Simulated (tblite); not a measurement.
# C2H13F3OSi5Zn: the cost of one run

Computed with tblite 0.8.0 and PySCF 2.14.0; each step states its level. No surroundings beyond the atoms listed, unless a continuum is named. Atoms count from 0, parts from 1.

## 1. The system as given

25 atoms, charge 0, multiplicity 1; geometry: rigid parts in contact. Parts: 1 = atoms 0–19, `[CH3][Zn][O][SiH]1[SiH2][SiH2][SiH2][SiH2]1`, charge 0; 2 = atoms 20–24, `FC(F)F`, charge 0.

## 2. Bringing the parts together with GFN2-xTB

Job settings and geometry (Å):

```
{"job": {"kind": "dock", "xc": "GFN2-xTB", "basis": "xTB"}, "charge": 0, "multiplicity": 1, "parts": [{"atoms": "0-19", "charge": 0, "multiplicity": 1}, {"atoms": "20-24", "charge": 0, "multiplicity": 1}]}
Si    -0.288953     0.338357    -1.819419
Si     1.962155    -0.257057    -1.817120
Si     2.876284     0.608108     0.161637
Si     1.326552     2.116773     1.060117
Si    -0.729921     1.670884     0.065570
O     -1.512076     0.628487     0.990727
Zn    -2.189594    -1.022772     0.753175
C     -3.142730    -2.641869     1.407204
H     -0.871761     0.597445    -3.142343
H     -1.091235    -0.914243    -1.379699
H      2.203945    -1.698820    -1.975215
H      2.614852     0.312266    -3.004384
H      3.160912    -0.494267     1.096545
H      4.207802     1.186932    -0.063912
H      1.729895     3.488458     0.705297
H      1.367716     2.126897     2.528739
H     -1.639921     2.801773    -0.207233
H     -4.197790    -2.430539     1.541187
H     -3.052117    -3.481674     0.730965
H     -2.734014    -2.935140     2.368162
F     -2.296158     1.063832     4.838613
C     -2.189349     1.007480     3.516355
F     -3.235552     0.343772     3.038887
F     -2.225262     2.246228     3.039797
H     -1.248784     0.508139     3.225229
```

With the program's defaults for keys left out, this is: GFN2-xTB search for minima from random contacts, gas phase.

Run with:

```console
OMP_NUM_THREADS=1 python cluster_run.py task.json out
```

One launch serves the whole session: the jobs run in the order shown.

Q: Estimate the wall time of this first job on 1 thread of Arm Neoverse V2, shared host.

About 2 min.
